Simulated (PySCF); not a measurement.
# Ge2H9NSi: core binding energies at several levels of theory, part 2 of 2

PySCF 2.14.0. Atoms count from 0. Earlier steps stand in the parts before.

## Step 8: Core holes by ΔSCF: SCAN, X2C

What the job is given:

```
{"job": {"kind": "xps", "basis": "pcX-1"}, "charge": 0, "multiplicity": 1}
N     -1.738873     1.007681    -0.374933
Si    -1.569210    -0.707055    -0.141379
Ge     0.734123    -1.199659    -0.504826
Ge     1.977123     0.793161     0.095448
H     -1.418345     1.425438    -1.241918
H     -2.581683     1.470436    -0.050366
H     -2.437251    -1.585057    -0.999466
H     -1.926748    -0.996628     1.281080
H      1.032479    -1.560879    -1.975961
H      1.198636    -2.391423     0.357231
H      1.663800     1.187966     1.549875
H      3.497769     0.579104    -0.039507
H      1.573939     1.959732    -0.826755
```

Level: delta-SCF UKS SCAN, pcX-1 on the ionised atom, pcseg-1 elsewhere, spin-free X2C.

The log of the run:

```text
ground state, core basis on atom 0 (N), 141 functions
  cycle   1  E = -4538.08306624  |g| = 4.65e-01
  cycle   2  E = -4537.99741871  |g| = 7.69e-01
  cycle   3  E = -4538.12745157  |g| = 7.12e-02
  cycle   4  E = -4538.12873496  |g| = 1.81e-02
  cycle   5  E = -4538.12883952  |g| = 6.62e-03
  cycle   6  E = -4538.12885845  |g| = 1.49e-03
  cycle   7  E = -4538.12885786  |g| = 2.12e-04
  E(ground) = -4538.42486600 Eh
hole in N 1s of atom 0
  cycle   1  E = -4522.55914101  |g| = 1.85e+00
  cycle   2  E = -4521.58778549  |g| = 2.12e+00
  cycle   3  E = -4523.16048229  |g| = 4.44e-01
  cycle   4  E = -4523.23591814  |g| = 1.66e-01
  cycle   5  E = -4523.25485200  |g| = 5.44e-02
  cycle   6  E = -4523.25676299  |g| = 6.32e-03
  cycle   7  E = -4523.25680216  |g| = 2.56e-03
  cycle   8  E = -4523.25680417  |g| = 1.01e-03
  cycle   9  E = -4523.25680465  |g| = 4.43e-04
  E(ion) = -4523.55213342 Eh   <S^2> = 0.7642   hole on atom = 1.000   binding energy = 404.708 eV
ground state, core basis on atom 1 (Si), 153 functions
  cycle   1  E = -4538.22612311  |g| = 1.85e-01
  cycle   2  E = -4538.22550501  |g| = 7.23e-02
  cycle   3  E = -4538.22507794  |g| = 8.05e-02
  cycle   4  E = -4538.22658956  |g| = 6.85e-03
  cycle   5  E = -4538.22659702  |g| = 5.36e-04
  cycle   6  E = -4538.22659985  |g| = 1.58e-04
  E(ground) = -4538.48199802 Eh
hole in Si 1s of atom 1
  cycle   1  E = -4469.29027711  |g| = 4.35e+00
  cycle   2  E = -4469.18457622  |g| = 2.18e+00
  cycle   3  E = -4469.80758599  |g| = 8.51e-01
  cycle   4  E = -4470.29992323  |g| = 2.91e-01
  cycle   5  E = -4470.35255349  |g| = 1.11e-01
  cycle   6  E = -4470.35743304  |g| = 5.02e-02
  cycle   7  E = -4470.35864541  |g| = 1.00e-02
  cycle   8  E = -4470.35872296  |g| = 2.34e-03
  cycle   9  E = -4470.35872700  |g| = 6.42e-04
  cycle  10  E = -4470.35872567  |g| = 1.66e-04
  E(ion) = -4470.62274710 Eh   <S^2> = 0.7522   hole on atom = 1.000   binding energy = 1846.544 eV
hole in Si 2p of atom 1
  cycle   1  E = -4533.94852627  |g| = 1.23e+00
  cycle   2  E = -4533.67421927  |g| = 1.17e+00
  cycle   3  E = -4534.21371395  |g| = 2.97e-01
  cycle   4  E = -4534.27593209  |g| = 1.06e-01
  cycle   5  E = -4534.28045770  |g| = 6.17e-02
  cycle   6  E = -4534.28241253  |g| = 8.63e-03
  cycle   7  E = -4534.28245875  |g| = 2.53e-03
  cycle   8  E = -4534.28246360  |g| = 5.14e-04
  cycle   9  E = -4534.28246653  |g| = 2.01e-04
  E(ion) = -4534.54963186 Eh   <S^2> = 0.7519   hole on atom = 1.002   binding energy = 107.005 eV
  2p3/2 = 106.819 eV   2p1/2 = 107.440 eV
```

Run time: 17 s. Hardware: 1 thread of Arm Neoverse V2, shared host; peak memory 0.44 GiB.

Binding energies by hole, beside the orbital energy of the ground state; the difference holds orbital relaxation and, for a density functional, its self-interaction error:

```csv
hole,stands for,environment,ΔSCF (eV; 2p as the shell's mean),−ε (eV),⟨S²⟩
N1s on N0,N0,"nitrogen bonded to Si, 2 H",404.71,385.5,0.764
Si1s on Si1,Si1,"silicon bonded to Ge, N, 2 H",1846.54,1793.7,0.752
Si2p on Si1,Si1,"silicon bonded to Ge, N, 2 H",107.03,96.5,0.752
```

With the spin-orbit splitting: Si1 2p3/2 106.82, 2p1/2 107.44 eV. The table gives each 2p level as the mean over the whole 2p shell (two parts 2p3/2, one part 2p1/2), which differs a little from the single hole in the log.

## Step 9: Core holes by ΔSCF: SCAN, X2C

Settings changed since step 8:

```diff
@@ -1,2 +1,2 @@
-{"job": {"kind": "xps", "basis": "pcX-1"}, "charge": 0, "multiplicity": 1}
+{"job": {"kind": "xps", "basis": "def2-TZVP"}, "charge": 0, "multiplicity": 1}
 N     -1.738873     1.007681    -0.374933
```

Method: delta-SCF UKS SCAN, def2-TZVP on the ionised atom, pcseg-1 elsewhere, spin-free X2C.

The log of the run:

```text
ground state, core basis on atom 0 (N), 148 functions
  cycle   1  E = -4538.10832428  |g| = 4.91e-01
  cycle   2  E = -4538.00246829  |g| = 8.31e-01
  cycle   3  E = -4538.15862756  |g| = 7.26e-02
  cycle   4  E = -4538.16003661  |g| = 1.85e-02
  cycle   5  E = -4538.16016042  |g| = 6.01e-03
  cycle   6  E = -4538.16017411  |g| = 1.06e-03
  cycle   7  E = -4538.16017334  |g| = 2.12e-04
  E(ground) = -4538.45658974 Eh
hole in N 1s of atom 0
  cycle   1  E = -4522.58628445  |g| = 1.80e+00
  cycle   2  E = -4521.60587588  |g| = 1.96e+00
  cycle   3  E = -4523.13724546  |g| = 5.06e-01
  cycle   4  E = -4523.24883194  |g| = 1.64e-01
  cycle   5  E = -4523.26672179  |g| = 6.14e-02
  cycle   6  E = -4523.26906596  |g| = 7.17e-03
  cycle   7  E = -4523.26912452  |g| = 2.93e-03
  cycle   8  E = -4523.26912573  |g| = 1.10e-03
  cycle   9  E = -4523.26912604  |g| = 5.03e-04
  cycle  10  E = -4523.26912539  |g| = 1.58e-04
  E(ion) = -4523.56446826 Eh   <S^2> = 0.7637   hole on atom = 1.000   binding energy = 405.235 eV
ground state, core basis on atom 1 (Si), 150 functions
  cycle   1  E = -4538.17659938  |g| = 4.63e-02
  cycle   2  E = -4538.17660172  |g| = 3.51e-02
  cycle   3  E = -4538.17678573  |g| = 8.60e-03
  cycle   4  E = -4538.17680749  |g| = 1.84e-03
  cycle   5  E = -4538.17680868  |g| = 7.70e-04
  cycle   6  E = -4538.17680964  |g| = 1.36e-04
  E(ground) = -4538.43314877 Eh
hole in Si 1s of atom 1
  cycle   1  E = -4469.22150449  |g| = 2.95e+00
  cycle   2  E = -4468.87442533  |g| = 1.88e+00
  cycle   3  E = -4469.65467478  |g| = 7.80e-01
  cycle   4  E = -4470.14578593  |g| = 1.91e-01
  cycle   5  E = -4470.16556862  |g| = 1.02e-01
  cycle   6  E = -4470.17062870  |g| = 2.67e-02
  cycle   7  E = -4470.17096663  |g| = 7.63e-03
  cycle   8  E = -4470.17100790  |g| = 1.47e-03
  cycle   9  E = -4470.17100873  |g| = 5.21e-04
  cycle  10  E = -4470.17101016  |g| = 2.28e-04
  E(ion) = -4470.43566481 Eh   <S^2> = 0.7521   hole on atom = 1.000   binding energy = 1850.306 eV
hole in Si 2p of atom 1
  cycle   1  E = -4533.89801852  |g| = 1.19e+00
  cycle   2  E = -4533.51807665  |g| = 1.18e+00
  cycle   3  E = -4534.13670025  |g| = 3.39e-01
  cycle   4  E = -4534.22208415  |g| = 1.08e-01
  cycle   5  E = -4534.22615196  |g| = 7.01e-02
  cycle   6  E = -4534.22868890  |g| = 1.02e-02
  cycle   7  E = -4534.22875735  |g| = 2.04e-03
  cycle   8  E = -4534.22875873  |g| = 6.07e-04
  cycle   9  E = -4534.22875959  |g| = 2.23e-04
  E(ion) = -4534.49802357 Eh   <S^2> = 0.7518   hole on atom = 1.003   binding energy = 107.080 eV
  2p3/2 = 106.894 eV   2p1/2 = 107.506 eV
```

Run time: 19 s. Hardware: 1 thread of Arm Neoverse V2, shared host; peak memory 0.45 GiB.

Binding energies by hole, beside the orbital energy of the ground state; the difference holds orbital relaxation and, for a density functional, its self-interaction error:

```csv
hole,stands for,environment,ΔSCF (eV; 2p as the shell's mean),−ε (eV),⟨S²⟩
N1s on N0,N0,"nitrogen bonded to Si, 2 H",405.24,385.6,0.764
Si1s on Si1,Si1,"silicon bonded to Ge, N, 2 H",1850.31,1794.6,0.752
Si2p on Si1,Si1,"silicon bonded to Ge, N, 2 H",107.10,96.5,0.752
```

With the spin-orbit splitting: Si1 2p3/2 106.89, 2p1/2 107.51 eV. The table gives each 2p level as the mean over the whole 2p shell (two parts 2p3/2, one part 2p1/2), which differs a little from the single hole in the log.

## Step 10: Core holes by ΔSCF: SCAN, non-relativistic

Settings changed since step 9:

```diff
@@ -1,2 +1,2 @@
-{"job": {"kind": "xps", "basis": "def2-TZVP"}, "charge": 0, "multiplicity": 1}
+{"job": {"kind": "xps", "x2c": false}, "charge": 0, "multiplicity": 1}
 N     -1.738873     1.007681    -0.374933
```

Level: delta-SCF UKS SCAN, pcX-2 on the ionised atom, pcseg-1 elsewhere, non-relativistic.

The log of the run:

```text
ground state, core basis on atom 0 (N), 162 functions
  cycle   1  E = -4503.07297066  |g| = 5.19e-01
  cycle   2  E = -4502.96761439  |g| = 8.47e-01
  cycle   3  E = -4503.12691011  |g| = 9.86e-02
  cycle   4  E = -4503.12909192  |g| = 2.61e-02
  cycle   5  E = -4503.12930390  |g| = 8.01e-03
  cycle   6  E = -4503.12932180  |g| = 1.98e-03
  cycle   7  E = -4503.12932447  |g| = 3.96e-04
  E(ground) = -4503.42194681 Eh
hole in N 1s of atom 0
  cycle   1  E = -4487.56197554  |g| = 1.85e+00
  cycle   2  E = -4486.55275641  |g| = 2.16e+00
  cycle   3  E = -4488.17193711  |g| = 4.34e-01
  cycle   4  E = -4488.24359963  |g| = 1.72e-01
  cycle   5  E = -4488.26392700  |g| = 5.41e-02
  cycle   6  E = -4488.26572811  |g| = 6.65e-03
  cycle   7  E = -4488.26576959  |g| = 2.87e-03
  cycle   8  E = -4488.26577214  |g| = 1.12e-03
  cycle   9  E = -4488.26577661  |g| = 5.36e-04
  cycle  10  E = -4488.26577514  |g| = 1.53e-04
  E(ion) = -4488.55753902 Eh   <S^2> = 0.7648   hole on atom = 1.000   binding energy = 404.481 eV
ground state, core basis on atom 1 (Si), 173 functions
  cycle   1  E = -4503.15554135  |g| = 2.75e-02
  cycle   2  E = -4503.15551688  |g| = 2.07e-02
  cycle   3  E = -4503.15558775  |g| = 1.00e-02
  cycle   4  E = -4503.15561879  |g| = 3.09e-03
  cycle   5  E = -4503.15561618  |g| = 4.65e-04
  E(ground) = -4503.40920276 Eh
hole in Si 1s of atom 1
  cycle   1  E = -4434.38791161  |g| = 4.32e+00
  cycle   2  E = -4434.08128335  |g| = 2.27e+00
  cycle   3  E = -4434.77695841  |g| = 9.30e-01
  cycle   4  E = -4435.38643954  |g| = 3.12e-01
  cycle   5  E = -4435.44566960  |g| = 1.14e-01
  cycle   6  E = -4435.45052088  |g| = 6.04e-02
  cycle   7  E = -4435.45217739  |g| = 1.30e-02
  cycle   8  E = -4435.45229521  |g| = 2.93e-03
  cycle   9  E = -4435.45230326  |g| = 9.14e-04
  cycle  10  E = -4435.45230370  |g| = 2.92e-04
  E(ion) = -4435.71306814 Eh   <S^2> = 0.7523   hole on atom = 1.000   binding energy = 1842.106 eV
hole in Si 2p of atom 1
  cycle   1  E = -4498.88061463  |g| = 1.23e+00
  cycle   2  E = -4498.51502507  |g| = 1.25e+00
  cycle   3  E = -4499.13621479  |g| = 3.23e-01
  cycle   4  E = -4499.20892848  |g| = 1.15e-01
  cycle   5  E = -4499.21400827  |g| = 6.92e-02
  cycle   6  E = -4499.21642035  |g| = 1.09e-02
  cycle   7  E = -4499.21648739  |g| = 3.55e-03
  cycle   8  E = -4499.21649902  |g| = 6.37e-04
  cycle   9  E = -4499.21649842  |g| = 2.77e-04
  E(ion) = -4499.48189751 Eh   <S^2> = 0.7521   hole on atom = 1.003   binding energy = 106.867 eV
  2p3/2 = 106.679 eV   2p1/2 = 107.296 eV
```

It took 20 s on 1 thread of Arm Neoverse V2, shared host; peak memory 0.56 GiB.

Binding energies by hole, beside the orbital energy of the ground state; the difference holds orbital relaxation and, for a density functional, its self-interaction error:

```csv
hole,stands for,environment,ΔSCF (eV; 2p as the shell's mean),−ε (eV),⟨S²⟩
N1s on N0,N0,"nitrogen bonded to Si, 2 H",404.48,385.5,0.765
Si1s on Si1,Si1,"silicon bonded to Ge, N, 2 H",1842.11,1789.5,0.752
Si2p on Si1,Si1,"silicon bonded to Ge, N, 2 H",106.89,96.4,0.752
```

With the spin-orbit splitting: Si1 2p3/2 106.68, 2p1/2 107.30 eV. The table gives each 2p level as the mean over the whole 2p shell (two parts 2p3/2, one part 2p1/2), which differs a little from the single hole in the log.

## Step 11: Outcome

This closing draws on all 2 parts.

| quantity | value |
| --- | --- |
| point group | C1 |
| rotational constants (main isotopes) | 2.73, 1.15, 0.85 GHz |
| N1s binding energies, SCAN/pcX-2 | N0 404.69 eV |
| Si1s binding energies, SCAN/pcX-2 | Si1 1846.46 eV |
| Si2p binding energies, SCAN/pcX-2 | Si1 106.84 eV |
| N1s binding energies, B3LYP/pcX-2 | N0 404.61 eV |
| Si1s binding energies, B3LYP/pcX-2 | Si1 1845.10 eV |
| Si2p binding energies, B3LYP/pcX-2 | Si1 106.82 eV |
| N1s binding energies, PBE0/pcX-2 | N0 404.12 eV |
| Si1s binding energies, PBE0/pcX-2 | Si1 1844.27 eV |
| Si2p binding energies, PBE0/pcX-2 | Si1 106.50 eV |
| N1s binding energies, PBE/pcX-2 | N0 403.80 eV |
| Si1s binding energies, PBE/pcX-2 | Si1 1843.10 eV |
| Si2p binding energies, PBE/pcX-2 | Si1 106.15 eV |
| N1s binding energies, HF/pcX-2 | N0 404.33 eV |
| Si1s binding energies, HF/pcX-2 | Si1 1847.39 eV |
| Si2p binding energies, HF/pcX-2 | Si1 106.32 eV |
| N1s binding energies, SCAN/pcX-1 | N0 404.71 eV |
| Si1s binding energies, SCAN/pcX-1 | Si1 1846.54 eV |
| Si2p binding energies, SCAN/pcX-1 | Si1 107.03 eV |
| N1s binding energies, SCAN/def2-TZVP | N0 405.24 eV |
| Si1s binding energies, SCAN/def2-TZVP | Si1 1850.31 eV |
| Si2p binding energies, SCAN/def2-TZVP | Si1 107.10 eV |
| N1s binding energies, SCAN/pcX-2, non-relativistic | N0 404.48 eV |
| Si1s binding energies, SCAN/pcX-2, non-relativistic | Si1 1842.11 eV |
| Si2p binding energies, SCAN/pcX-2, non-relativistic | Si1 106.89 eV |

Single values in the summary come from the first sound run of each kind (SCAN/pcX-2), which need not be the best level. The start of the PBE0/def2-SVP relaxation was shaken at random by about 0.01 Å, so part of the energy gained, and of the first lengths quoted, undoes that. Relaxing lowered the energy by 0.325 eV in 9 steps; the close pair that moved most is Ge3–H11, from 1.477 to 1.542 Å.
